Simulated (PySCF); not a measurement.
# BiS with other numerical set-ups, part 2 of 2

PySCF 2.14.0; each run moves one setting of the base script, with the edits that it forces.

## 4. Crenbl

Run 2 changes basis set: sbkjc → crenbl. The core potential changes with it: totals don't compare.

Contents of input.py:

```python
from pyscf import gto, scf
from pyscf.geomopt.geometric_solver import optimize

mol = gto.M(
    atom='Bi 0 0 0; S 0 0 2.2',
    basis='crenbl',
    ecp={'Bi': 'crenbl', 'S': 'crenbl'},
    charge=0,
    spin=1,
    verbose=4,
)
mf = scf.ROHF(mol)
mf.kernel()
mol_eq = optimize(mf, maxsteps=30)
print('optimised geometry (angstrom)')
print(mol_eq.tostring('raw'))
print('orbital energies (hartree):', mf.mo_energy[..., max(0, mol.nelec[1]-3):mol.nelec[0]+3].round(4))
```

On the command line:

```bash
$ python input.py
```

Output:

```text
PySCF version 2.14.0

[INPUT] verbose = 4
[INPUT] num. atoms = 2
[INPUT] num. electrons = 21
[INPUT] charge = 0
[INPUT] spin (= nelec alpha-beta = 2S) = 1
[INPUT] symmetry False subgroup None
[INPUT] Mole.unit = angstrom
[INPUT] Symbol           X                Y                Z      unit          X                Y                Z       unit  Magmom
[INPUT]  1 Bi     0.000000000000   0.000000000000   0.000000000000 AA    0.000000000000   0.000000000000   0.000000000000 Bohr   0.0
[INPUT]  2 S      0.000000000000   0.000000000000   2.200000000000 AA    0.000000000000   0.000000000000   4.157397474043 Bohr   0.0

nuclear repulsion = 21.6481586285455
number of shells = 18
number of NR pGTOs = 48
number of NR cGTOs = 48
basis = crenbl
ecp = {'Bi': 'crenbl', 'S': 'crenbl'}

******** <class 'pyscf.scf.rohf.ROHF'> ********
method = ROHF
initial guess = minao
damping factor = 0
level_shift factor = 0
DIIS = <class 'pyscf.scf.diis.CDIIS'>
diis_start_cycle = 1
diis_space = 8
diis_damp = 0
SCF conv_tol = 1e-09
SCF conv_tol_grad = None
SCF max_cycles = 50
direct_scf = True
direct_scf_tol = 1e-13
num. doubly occ = 10  num. singly occ = 1
Set gradient conv threshold to 3.16228e-05
init E= -64.8161528613217

WARN: HOMO -0.500835776595164 >= LUMO -0.500835776595177

cycle= 1 E= -79.8059388930474  delta_E=  -15  |g|= 1.52  |ddm|= 2.42
  HOMO = -0.0313881801071316  LUMO = 0.04885874837869  gap/eV = 2.18363
cycle= 2 E= -80.0520452402599  delta_E= -0.246  |g|= 0.982  |ddm|=  2.5
  HOMO = -0.124354060121111  LUMO = -0.018303824518477  gap/eV = 2.88577
cycle= 3 E= -80.3372775274806  delta_E= -0.285  |g|= 0.145  |ddm|= 1.09
  HOMO = -0.130868387798787  LUMO = -0.0253604972859716  gap/eV = 2.87102
cycle= 4 E= -80.3473116984869  delta_E= -0.01  |g|= 0.065  |ddm|= 0.17
  HOMO = -0.129653658369244  LUMO = -0.0236348527592205  gap/eV = 2.88492
cycle= 5 E= -80.3494143910677  delta_E= -0.0021  |g|= 0.0159  |ddm|= 0.0821
  HOMO = -0.130029858394043  LUMO = -0.0236004806791523  gap/eV = 2.89609
cycle= 6 E= -80.349846772856  delta_E= -0.000432  |g|= 0.00605  |ddm|= 0.0508
  HOMO = -0.131054584269868  LUMO = -0.0237500943278741  gap/eV = 2.91990
cycle= 7 E= -80.3499052850623  delta_E= -5.85e-05  |g|= 0.000974  |ddm|= 0.0216
  HOMO = -0.130840381945187  LUMO = -0.0235643933720002  gap/eV = 2.91913
cycle= 8 E= -80.3499076533616  delta_E= -2.37e-06  |g|= 0.000294  |ddm|= 0.00366
  HOMO = -0.130909874954955  LUMO = -0.0235814340205438  gap/eV = 2.92056
cycle= 9 E= -80.3499079380091  delta_E= -2.85e-07  |g|= 0.000127  |ddm|= 0.00104
  HOMO = -0.130910025353644  LUMO = -0.023564403845528  gap/eV = 2.92102
cycle= 10 E= -80.3499080035947  delta_E= -6.56e-08  |g|= 5e-05  |ddm|= 0.000537
  HOMO = -0.13091590441834  LUMO = -0.0235632985644547  gap/eV = 2.92121
cycle= 11 E= -80.3499080146959  delta_E= -1.11e-08  |g|= 7.2e-06  |ddm|= 0.00028
  HOMO = -0.130917162269223  LUMO = -0.0235638817881472  gap/eV = 2.92123
cycle= 12 E= -80.3499080148462  delta_E= -1.5e-10  |g|= 2.84e-06  |ddm|= 3.01e-05
  HOMO = -0.130917435027307  LUMO = -0.023564021781233  gap/eV = 2.92124
Extra cycle  E= -80.3499080148551  delta_E= -8.92e-12  |g|= 1.69e-06  |ddm|= 6.26e-06
converged SCF energy = -80.3499080148551
Create scanner for <class 'pyscf.grad.rohf.Gradients'>
Create scanner for <class 'pyscf.scf.rohf.ROHF'>
input.py

Current date and time:

#|     Arguments passed to driver run_optimizer():      |#
logIni                    <dir>
maxiter                   30
----------------------------------------------------------
Custom engine selected.
Bonds will be generated from interatomic distances less than 1.20 times sum of covalent radii
6 internal coordinates being used (instead of 6 Cartesians)
Internal coordinate system (atoms numbered from 1):
Distance 1-2
Translation-X 1-2
Translation-Y 1-2
Translation-Z 1-2
Rotation-A 1-2
Rotation-B 1-2
Rotation-C 1-2
> ===== Optimization Info: ====
> Job type: Energy minimization
> Maximum number of optimization cycles: 30
> Initial / maximum trust radius (Angstrom): 0.100 / 0.300
> Convergence Criteria:
> Will converge when all 5 criteria are reached:
>  |Delta-E| < 1.00e-06
>  RMS-Grad  < 3.00e-04
>  Max-Grad  < 4.50e-04
>  RMS-Disp  < 1.20e-03
>  Max-Disp  < 1.80e-03
> === End Optimization Info ===

Geometry optimization cycle 1
Cartesian coordinates (Angstrom)
 Atom        New coordinates             dX        dY        dZ
  Bi   0.000000   0.000000   0.000000    0.000000  0.000000  0.000000
   S   0.000000   0.000000   2.200000    0.000000  0.000000  0.000000

WARN: Mole.unit (angstrom) is changed to Bohr

New geometry
   1 Bi     0.000000000000   0.000000000000   0.000000000000 AA    0.000000000000   0.000000000000   0.000000000000 Bohr
   2 S      0.000000000000   0.000000000000   2.200000000000 AA    0.000000000000   0.000000000000   4.157397474043 Bohr

******** <class 'pyscf.scf.hf.ROHF_Scanner'> ********
method = ROHF_Scanner
initial guess = minao
damping factor = 0
level_shift factor = 0
DIIS = <class 'pyscf.scf.diis.CDIIS'>
diis_start_cycle = 1
diis_space = 8
diis_damp = 0
SCF conv_tol = 1e-09
SCF conv_tol_grad = None
SCF max_cycles = 50
direct_scf = True
direct_scf_tol = 1e-13
num. doubly occ = 10  num. singly occ = 1
Set gradient conv threshold to 3.16228e-05
init E= -80.3499080148551
  HOMO = -0.130917267010604  LUMO = -0.023563957822605  gap/eV = 2.92123
cycle= 1 E= -80.3499080148583  delta_E= -3.18e-12  |g|= 1.83e-06  |ddm|= 3.86e-06
  HOMO = -0.130917542416649  LUMO = -0.0235640353063276  gap/eV = 2.92124
Extra cycle  E= -80.3499080148594  delta_E= -1.08e-12  |g|= 1.51e-06  |ddm|= 3.41e-06
converged SCF energy = -80.3499080148594

******** <class 'pyscf.grad.rhf.Gradients_Scanner'> for <class 'pyscf.scf.hf.ROHF_Scanner'> ********
unit = Eh/Bohr
--------------- ROHF_Scanner gradients ---------------
         x                y                z
0 Bi    -0.0000000000     0.0000000000     0.1087672543
1 S     0.0000000000    -0.0000000000    -0.1087672543
----------------------------------------------
cycle 1: E = -80.3499080149  dE = -80.3499  norm(grad) = 0.15382
Step    0 : Gradient = 1.088e-01/1.088e-01 (rms/max) Energy = -80.3499080149
Hessian Eigenvalues: 5.00000e-02 5.00000e-02 5.00000e-02 ... 5.00000e-02 5.00000e-02 1.90102e-01

Geometry optimization cycle 2
Cartesian coordinates (Angstrom)
 Atom        New coordinates             dX        dY        dZ
  Bi   0.000000  -0.000000  -0.100000    0.000000 -0.000000 -0.100000
   S  -0.000000   0.000000   2.300000   -0.000000  0.000000  0.100000
New geometry
   1 Bi     0.000000000000  -0.000000000000  -0.100000000003 AA    0.000000000000  -0.000000000000  -0.188972612463 Bohr
   2 S     -0.000000000000   0.000000000000   2.300000000003 AA   -0.000000000000   0.000000000000   4.346370086506 Bohr

******** <class 'pyscf.scf.hf.ROHF_Scanner'> ********
method = ROHF_Scanner
initial guess = minao
damping factor = 0
level_shift factor = 0
DIIS = <class 'pyscf.scf.diis.CDIIS'>
diis_start_cycle = 1
diis_space = 8
diis_damp = 0
SCF conv_tol = 1e-09
SCF conv_tol_grad = None
SCF max_cycles = 50
direct_scf = True
direct_scf_tol = 1e-13
num. doubly occ = 10  num. singly occ = 1
Set gradient conv threshold to 3.16228e-05
init E= -80.2882466838205
  HOMO = -0.157515501837077  LUMO = -0.0604950842006291  gap/eV = 2.64006
cycle= 1 E= -80.364551675799  delta_E= -0.0763  |g|= 0.0832  |ddm|= 0.199
  HOMO = -0.14855611720122  LUMO = -0.0393067909054099  gap/eV = 2.97283
cycle= 2 E= -80.365090481924  delta_E= -0.000539  |g|= 0.0688  |ddm|= 0.117
  HOMO = -0.145317415799382  LUMO = -0.0393880866244096  gap/eV = 2.88248
cycle= 3 E= -80.3670571522341  delta_E= -0.00197  |g|= 0.0142  |ddm|= 0.0715
  HOMO = -0.147844109100502  LUMO = -0.0408540341310382  gap/eV = 2.91135
cycle= 4 E= -80.3671545376259  delta_E= -9.74e-05  |g|= 0.00314  |ddm|= 0.0149
  HOMO = -0.148188987785319  LUMO = -0.0409193555215248  gap/eV = 2.91896
cycle= 5 E= -80.3671803190862  delta_E= -2.58e-05  |g|= 0.00165  |ddm|= 0.00839
  HOMO = -0.148290565888511  LUMO = -0.0408162720861633  gap/eV = 2.92452
cycle= 6 E= -80.3671909719085  delta_E= -1.07e-05  |g|= 0.000751  |ddm|= 0.00676
  HOMO = -0.148367573290431  LUMO = -0.0407448263976682  gap/eV = 2.92856
cycle= 7 E= -80.3671932110232  delta_E= -2.24e-06  |g|= 0.000291  |ddm|= 0.00378
  HOMO = -0.148391923315148  LUMO = -0.0407521626115166  gap/eV = 2.92903
cycle= 8 E= -80.367193440044  delta_E= -2.29e-07  |g|= 0.00017  |ddm|= 0.00089
  HOMO = -0.148378795395528  LUMO = -0.0407392967788716  gap/eV = 2.92902
cycle= 9 E= -80.3671935488355  delta_E= -1.09e-07  |g|= 3.94e-05  |ddm|= 0.000954
  HOMO = -0.148383080215481  LUMO = -0.0407408431803447  gap/eV = 2.92909
cycle= 10 E= -80.3671935551864  delta_E= -6.35e-09  |g|= 4.76e-06  |ddm|= 0.000268
  HOMO = -0.148381574165235  LUMO = -0.0407397768612749  gap/eV = 2.92908
cycle= 11 E= -80.3671935552316  delta_E= -4.52e-11  |g|= 1.74e-06  |ddm|= 1.78e-05
  HOMO = -0.148381994737697  LUMO = -0.040739957835247  gap/eV = 2.92909
Extra cycle  E= -80.3671935552331  delta_E= -1.45e-12  |g|= 1.35e-06  |ddm|= 3.62e-06
converged SCF energy = -80.3671935552331

******** <class 'pyscf.grad.rhf.Gradients_Scanner'> for <class 'pyscf.scf.hf.ROHF_Scanner'> ********
unit = Eh/Bohr
--------------- ROHF_Scanner gradients ---------------
         x                y                z
0 Bi     0.0000000000    -0.0000000000    -0.0036364070
1 S    -0.0000000000     0.0000000000     0.0036364070
----------------------------------------------
cycle 2: E = -80.3671935552  dE = -0.0172855  norm(grad) = 0.00514266
Step    1 : Displace = 1.000e-01/1.000e-01 (rms/max) Trust = 1.000e-01 (=) Grad = 3.636e-03/3.636e-03 (rms/max) E (change) = -80.3671935552 (-1.729e-02) Quality = 0.628
Hessian Eigenvalues: 5.00000e-02 5.00000e-02 5.00000e-02 ... 5.00000e-02 5.00000e-02 2.97407e-01

Geometry optimization cycle 3
Cartesian coordinates (Angstrom)
 Atom        New coordinates             dX        dY        dZ
  Bi  -0.000000  -0.000000  -0.096765   -0.000000 -0.000000  0.003235
   S   0.000000   0.000000   2.296765    0.000000  0.000000 -0.003235
New geometry
   1 Bi    -0.000000000000  -0.000000000000  -0.096764867855 AA   -0.000000000000  -0.000000000000  -0.182859098725 Bohr
   2 S      0.000000000000   0.000000000000   2.296764867855 AA    0.000000000000   0.000000000000   4.340256572768 Bohr

******** <class 'pyscf.scf.hf.ROHF_Scanner'> ********
method = ROHF_Scanner
initial guess = minao
damping factor = 0
level_shift factor = 0
DIIS = <class 'pyscf.scf.diis.CDIIS'>
diis_start_cycle = 1
diis_space = 8
diis_damp = 0
SCF conv_tol = 1e-09
SCF conv_tol_grad = None
SCF max_cycles = 50
direct_scf = True
direct_scf_tol = 1e-13
num. doubly occ = 10  num. singly occ = 1
Set gradient conv threshold to 3.16228e-05
init E= -80.3696920945256
  HOMO = -0.14739169341607  LUMO = -0.0394918672857634  gap/eV = 2.93610
cycle= 1 E= -80.3672206183373  delta_E= 0.00247  |g|= 0.00246  |ddm|= 0.0056
  HOMO = -0.147882735651331  LUMO = -0.0402964507166585  gap/eV = 2.92757
cycle= 2 E= -80.3672215466419  delta_E= -9.28e-07  |g|= 0.00179  |ddm|= 0.00327
  HOMO = -0.14796288827044  LUMO = -0.040265828551056  gap/eV = 2.93059
cycle= 3 E= -80.3672228257394  delta_E= -1.28e-06  |g|= 0.000442  |ddm|= 0.00189
  HOMO = -0.147883034789685  LUMO = -0.0402222980085036  gap/eV = 2.92960
cycle= 4 E= -80.367222919447  delta_E= -9.37e-08  |g|= 9.79e-05  |ddm|= 0.000463
  HOMO = -0.147871135334647  LUMO = -0.040219898221749  gap/eV = 2.92934
cycle= 5 E= -80.3672229433305  delta_E= -2.39e-08  |g|= 4.91e-05  |ddm|= 0.000267
  HOMO = -0.147868961090551  LUMO = -0.0402240060181058  gap/eV = 2.92917
cycle= 6 E= -80.3672229511684  delta_E= -7.84e-09  |g|= 1.86e-05  |ddm|= 0.000198
  HOMO = -0.14786745844542  LUMO = -0.0402257621960109  gap/eV = 2.92908
cycle= 7 E= -80.367222952136  delta_E= -9.68e-10  |g|= 5.29e-06  |ddm|= 7.88e-05
  HOMO = -0.147866908543241  LUMO = -0.0402254363198873  gap/eV = 2.92907
Extra cycle  E= -80.3672229521967  delta_E= -6.07e-11  |g|= 3.66e-06  |ddm|= 1.07e-05
converged SCF energy = -80.3672229521967

******** <class 'pyscf.grad.rhf.Gradients_Scanner'> for <class 'pyscf.scf.hf.ROHF_Scanner'> ********
unit = Eh/Bohr
--------------- ROHF_Scanner gradients ---------------
         x                y                z
0 Bi     0.0000000000    -0.0000000000    -0.0011616632
1 S    -0.0000000000     0.0000000000     0.0011616632
----------------------------------------------
cycle 3: E = -80.3672229522  dE = -2.9397e-05  norm(grad) = 0.00164284
Step    2 : Displace = 3.235e-03/3.235e-03 (rms/max) Trust = 1.000e-01 (=) Grad = 1.162e-03/1.162e-03 (rms/max) E (change) = -80.3672229522 (-2.940e-05) Quality = 1.322
Hessian Eigenvalues: 5.00000e-02 5.00000e-02 5.00000e-02 ... 5.00000e-02 5.00000e-02 2.02399e-01

Geometry optimization cycle 4
Cartesian coordinates (Angstrom)
 Atom        New coordinates             dX        dY        dZ
  Bi  -0.000000   0.000000  -0.095246   -0.000000  0.000000  0.001519
   S   0.000000  -0.000000   2.295246    0.000000 -0.000000 -0.001519
New geometry
   1 Bi    -0.000000000000   0.000000000000  -0.095246272774 AA   -0.000000000000   0.000000000000  -0.179989369929 Bohr
   2 S      0.000000000000  -0.000000000000   2.295246272775 AA    0.000000000000  -0.000000000000   4.337386843973 Bohr

******** <class 'pyscf.scf.hf.ROHF_Scanner'> ********
method = ROHF_Scanner
initial guess = minao
damping factor = 0
level_shift factor = 0
DIIS = <class 'pyscf.scf.diis.CDIIS'>
diis_start_cycle = 1
diis_space = 8
diis_damp = 0
SCF conv_tol = 1e-09
SCF conv_tol_grad = None
SCF max_cycles = 50
direct_scf = True
direct_scf_tol = 1e-13
num. doubly occ = 10  num. singly occ = 1
Set gradient conv threshold to 3.16228e-05
init E= -80.3683893061675
  HOMO = -0.147403195324324  LUMO = -0.0396400483130399  gap/eV = 2.93238
cycle= 1 E= -80.3672257134705  delta_E= 0.00116  |g|= 0.00116  |ddm|= 0.00264
  HOMO = -0.147631328845174  LUMO = -0.0400164583896827  gap/eV = 2.92835
cycle= 2 E= -80.3672259187904  delta_E= -2.05e-07  |g|= 0.000845  |ddm|= 0.00154
  HOMO = -0.14766888017507  LUMO = -0.040002214791053  gap/eV = 2.92976
cycle= 3 E= -80.3672262035301  delta_E= -2.85e-07  |g|= 0.000207  |ddm|= 0.00089
  HOMO = -0.147631401700542  LUMO = -0.0399817591844998  gap/eV = 2.92930
cycle= 4 E= -80.3672262242266  delta_E= -2.07e-08  |g|= 4.58e-05  |ddm|= 0.000217
  HOMO = -0.147625830731192  LUMO = -0.0399806774089313  gap/eV = 2.92917
cycle= 5 E= -80.3672262296072  delta_E= -5.38e-09  |g|= 2.31e-05  |ddm|= 0.000126
  HOMO = -0.147624773765645  LUMO = -0.0399826198351376  gap/eV = 2.92909
cycle= 6 E= -80.3672262314211  delta_E= -1.81e-09  |g|= 8.95e-06  |ddm|= 9.4e-05
  HOMO = -0.147624044827543  LUMO = -0.0399834783481008  gap/eV = 2.92905
cycle= 7 E= -80.3672262316649  delta_E= -2.44e-10  |g|= 2.86e-06  |ddm|= 3.88e-05
  HOMO = -0.147623804438819  LUMO = -0.0399833315803235  gap/eV = 2.92905
Extra cycle  E= -80.3672262316825  delta_E= -1.76e-11  |g|= 2e-06  |ddm|= 5.78e-06
converged SCF energy = -80.3672262316825

******** <class 'pyscf.grad.rhf.Gradients_Scanner'> for <class 'pyscf.scf.hf.ROHF_Scanner'> ********
unit = Eh/Bohr
--------------- ROHF_Scanner gradients ---------------
         x                y                z
0 Bi     0.0000000000     0.0000000000     0.0000214344
1 S    -0.0000000000    -0.0000000000    -0.0000214344
----------------------------------------------
cycle 4: E = -80.3672262317  dE = -3.27949e-06  norm(grad) = 3.03128e-05
Step    3 : Displace = 1.519e-03/1.519e-03 (rms/max) Trust = 1.414e-01 (+) Grad = 2.143e-05/2.143e-05 (rms/max) E (change) = -80.3672262317 (-3.279e-06) Quality = 0.984
Hessian Eigenvalues: 5.00000e-02 5.00000e-02 5.00000e-02 ... 5.00000e-02 5.00000e-02 2.06134e-01

Geometry optimization cycle 5
Cartesian coordinates (Angstrom)
 Atom        New coordinates             dX        dY        dZ
  Bi  -0.000000  -0.000000  -0.095274   -0.000000 -0.000000 -0.000028
   S   0.000000   0.000000   2.295274    0.000000  0.000000  0.000028
New geometry
   1 Bi    -0.000000000000  -0.000000000000  -0.095273785465 AA   -0.000000000000  -0.000000000000  -0.180041361379 Bohr
   2 S      0.000000000000   0.000000000000   2.295273785465 AA    0.000000000000   0.000000000000   4.337438835423 Bohr

******** <class 'pyscf.scf.hf.ROHF_Scanner'> ********
method = ROHF_Scanner
initial guess = minao
damping factor = 0
level_shift factor = 0
DIIS = <class 'pyscf.scf.diis.CDIIS'>
diis_start_cycle = 1
diis_space = 8
diis_damp = 0
SCF conv_tol = 1e-09
SCF conv_tol_grad = None
SCF max_cycles = 50
direct_scf = True
direct_scf_tol = 1e-13
num. doubly occ = 10  num. singly occ = 1
Set gradient conv threshold to 3.16228e-05
init E= -80.3672051453043
  HOMO = -0.147632115948666  LUMO = -0.0399939973551449  gap/eV = 2.92898
cycle= 1 E= -80.3672262326237  delta_E= -2.11e-05  |g|= 2.16e-05  |ddm|= 4.84e-05
  HOMO = -0.147628084608365  LUMO = -0.0399872416646447  gap/eV = 2.92906
cycle= 2 E= -80.3672262326906  delta_E= -6.69e-11  |g|= 1.59e-05  |ddm|= 2.91e-05
  HOMO = -0.147626782542369  LUMO = -0.039987667004183  gap/eV = 2.92901
Extra cycle  E= -80.3672262326841  delta_E= 6.47e-12  |g|= 1.68e-05  |ddm|= 2.85e-05
converged SCF energy = -80.3672262326841

******** <class 'pyscf.grad.rhf.Gradients_Scanner'> for <class 'pyscf.scf.hf.ROHF_Scanner'> ********
unit = Eh/Bohr
--------------- ROHF_Scanner gradients ---------------
         x                y                z
0 Bi    -0.0000000000     0.0000000000    -0.0000005195
1 S     0.0000000000    -0.0000000000     0.0000005195
----------------------------------------------
cycle 5: E = -80.3672262327  dE = -1.00165e-09  norm(grad) = 7.34723e-07
Step    4 : Displace = 2.751e-05/2.751e-05 (rms/max) Trust = 2.000e-01 (+) Grad = 5.195e-07/5.195e-07 (rms/max) E (change) = -80.3672262327 (-1.002e-09) Quality = 0.899
Hessian Eigenvalues: 5.00000e-02 5.00000e-02 5.00000e-02 ... 5.00000e-02 5.00000e-02 2.06134e-01
Converged! =D

    #| If this code has benefited your research, please support us by citing: |#
    #| Wang, L.-P.; Song, C.C. (2016) "Geometry optimization made simple with |#
    #| translation and rotation coordinates", J. Chem, Phys. 144, 214108.     |#
    #|                                     |#
optimised geometry (angstrom)
Bi         -0.00000000       -0.00000000       -0.09527379
S           0.00000000        0.00000000        2.29527379
orbital energies (hartree): [-0.3938 -0.3871 -0.3706 -0.1309 -0.0236  0.1111  0.1605]
```

Wall time 4.6 s (1 thread, shared host).

Outcome: at the starting geometry E(SCF) = -80.349908 Eh, 12 cycles, optimised bond 2.391 Å in 5 steps; the optimisation lowers the energy by 0.471 eV.

Step by step:

| step | energy from step 1 (hartree) |
| --- | --- |
| 1 | 0.000000 |
| 2 | -0.017286 |
| 3 | -0.017315 |
| 4 | -0.017318 |
| 5 | -0.017318 |

The bond:

| bond | before (Å) | after (Å) | change (Å) |
| --- | --- | --- | --- |
| Bi1–S2 | 2.200 | 2.391 | +0.191 |

## 5. Comparison

The summary covers parts 1 to 2.

| run | E(SCF) (hartree) | from base (eV) | cycles | functions | after the SCF |
| --- | --- | --- | --- | --- | --- |
| base | -15.203681 | 0 | 11 | 16 | bond 2.324 Å, -0.183 eV |
| def2-svp | -610.953679 | not comparable | 13 | 44 | bond 2.295 Å, -0.122 eV |
| crenbl | -80.349908 | not comparable | 12 | 48 | bond 2.391 Å, -0.471 eV |

SCF columns refer to the geometry typed in the script.

Wall time on 1 thread, shared host, start-up included: base 2.5 s; def2-svp 6.9 s; crenbl 4.6 s.

**Reading.** Total energies from different bases, Hamiltonians or methods carry different errors, so properties are taken as differences within one set-up.
